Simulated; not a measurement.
Run this with the program through its Python package and show what comes out.

The script reads `nse.xyz`:
```text
2

Se    0.00000    0.00000    0.00000
N     0.00000    0.00000    1.77000
```

Script `nse.py`:
```python
from collections import Counter

import dft as az


def energy_of(molecule, charge=0, unpaired=0):
    calc = (
        molecule.calculation()
        .basis(gaussian="cc-pVDZ")
        .functional("b3lyp")
    )
    if charge:
        calc = calc.charge(charge)
    if unpaired:
        calc = calc.spin("collinear", total=unpaired)
    return calc.run(threads=1, pin="off").report["free_energy_ev"]

system = az.Crystal.molecule_from_extxyz("nse.xyz")

unpaired = {"Se": 2, "N": 3}
counts = Counter(site.symbol for site in system.cartesian_sites)
atom_energy = {s: energy_of(az.Crystal.molecule().atom(s, (0, 0, 0)), 0, unpaired[s]) for s in counts}
whole = energy_of(system, 0, 1)
for s, e in atom_energy.items():
    print(f"{s:2s} x{counts[s]}  {e:14.5f} eV")
print(f"NSe: {whole:.5f} eV")
split = sum(counts[s] * e for s, e in atom_energy.items()) - whole
print(f"atomisation energy (no zero-point term): {23.060548 * split:.1f} kcal/mol, {split / sum(counts.values()):.3f} eV an atom")
```

```console
$ python nse.py
Se x1    -65348.07587 eV
N  x1     -1485.44608 eV
NSe: -66836.95962 eV
atomisation energy (no zero-point term): 79.3 kcal/mol, 1.719 eV an atom
```

79.3 kcal/mol from the electronic energies, without the zero-point term.

Reading the output:
- Total energies depend on the basis set; only differences at equal settings carry meaning.
- The geometry is a force-field or estimated start, not a minimum of this method, and the basis set is short of its limit. All parts are taken at fixed geometry, without zero-point energy.
- The species is open-shell (spin multiplicity 2).
- The expectation value of S² is noticeably off S(S+1) in at least one run, so that state is spin-contaminated.
- b3lyp holds the VWN-RPA fit, as in Gaussian; the form of ORCA and Turbomole is b3lyp5.
- The spin-orbit lowering of heavy atoms is left out.
- The spin state was assumed, and another may lie lower.
- Finished in 2.7 s on 1 thread of Intel(R) Xeon(R) Processor @ 2.30GHz, on a shared host, peak memory 0.2 GiB.
